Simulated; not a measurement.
# SrVO3 (Pm-3m): energies of magnetic orders

One table from this session's results is given with a row withheld; the runs are named, their logs left out.

Method: DFT r²SCAN, scalar-relativistic, plane waves, PAW.

## Starting point

It takes space group Pm-3m (No. 221, cubic). The conventional cell has a = 3.840 Å, b = 3.840 Å, c = 3.840 Å, α = 90.00°, β = 90.00°, γ = 90.00°. Around Sr (site symmetry m-3m) lie 12 O at 2.72 Å. V (site symmetry m-3m) is surrounded by 6 O at 1.92 Å. Around O (site symmetry 4/mmm) lie 2 V at 1.92 Å and 4 Sr at 2.72 Å.

As a file:

```xyz
5
Lattice="3.8404 0.0000 0.0000 0.0000 3.8404 0.0000 0.0000 0.0000 3.8404" Properties=species:S:1:pos:R:3 pbc="T T T"
Sr    1.9202    1.9202    1.9202
V     0.0000    0.0000    0.0000
O     1.9202    0.0000    0.0000
O     0.0000    1.9202    0.0000
O     0.0000    0.0000    1.9202
```

An earlier run at r²SCAN left this cell at 11.328 Å³/atom and 0.00 GPa (8×8×8 mesh).

Set-up of the first run:

Input file input.yaml:

```yaml
crystal:
  lattice:
    - [0.0, 3.8403753263, 3.8403753263]
    - [3.8403753263, 0.0, 3.8403753263]
    - [3.8403753263, 3.8403753263, 0.0]
  atoms:
    - { symbol: Sr, position: [0.25, 0.25, 0.25] }
    - { symbol: V, position: [0.0, 0.0, 0.0], spin: 1.0 }
    - { symbol: O, position: [-0.25, 0.25, 0.25] }
    - { symbol: O, position: [0.25, -0.25, 0.25] }
    - { symbol: O, position: [0.25, 0.25, -0.25] }
    - { symbol: Sr, position: [0.75, 0.75, 0.75] }
    - { symbol: V, position: [0.5, 0.5, 0.5], spin: 1.0 }
    - { symbol: O, position: [0.25, 0.75, 0.75] }
    - { symbol: O, position: [0.75, 0.25, 0.75] }
    - { symbol: O, position: [0.75, 0.75, 0.25] }
basis:
  ecutwfc: 500
  ecutrho_ratio: 4
kpoints:
  mp_grid: { grid: [6, 6, 6] }
hamiltonian:
  xc: r2scan
scf:
  occupations: { method: gaussian, width: 0.05 }
  lower_state_search: "off"
output:
  forces: true
  stress: true
  eigenvalues: true
  populations: true
magnetization:
  spin_polarized: true
```

Run with:

```console
$ dft run input.yaml --threads 4 --pin off --max-ram 10240MiB --backend cpu --events-out ev --progress --plain --runs-dir out
```

Among the steps run: Ferromagnetic, larger cell; Antiferromagnetic, propagation vector (1/2, 1/2, 1/2); Antiferromagnetic, propagation vector (0, 1/2, 1/2); Antiferromagnetic, propagation vector (0, 0, 1/2); No spin polarisation.

One table of the session follows, with a row left open; its other results are not shown here.

```
                                                order  above the lowest (meV/atom)  largest moment (μB)  pressure (GPa)
                                        ferromagnetic                          0.0                 0.82             0.0
antiferromagnetic, propagation vector (1/2, 1/2, 1/2)                         11.8                 0.23            -1.8
  antiferromagnetic, propagation vector (0, 1/2, 1/2)                          8.5                 0.46            -1.3
    antiferromagnetic, propagation vector (0, 0, 1/2)                            ?                    ?               ?
                                 no spin polarisation                         13.8                 0.00            -1.9
```

Estimate the missing values for antiferromagnetic, propagation vector (0, 0, 1/2).

**Answer.** above the lowest (meV/atom): 2.0; largest moment (μB): 0.66; pressure (GPa): -0.7. In the column «above the lowest (meV/atom)» it lies between ferromagnetic (0.0) and antiferromagnetic, propagation vector (0, 1/2, 1/2) (8.5).

The first row is the run of the earlier session that started with parallel moments (-1637.0666 eV/atom). A larger cell is measured against the parallel state in that same cell where that was run, so that mesh errors cancel.

Caveats from the session: Only these orders were tried, at zero temperature; the one found in experiment may not be among them. Warnings in the runs' records: stability check not made.

Time and hardware: 8 of the runs behind this (r2SCAN single point; inputs of 5 to 10 atoms) needed 1.9 to 26 s of wall time each (median 14 s), on 4 threads of Arm Neoverse V2. The hosts were shared, so the times are rough. The program was a development build.
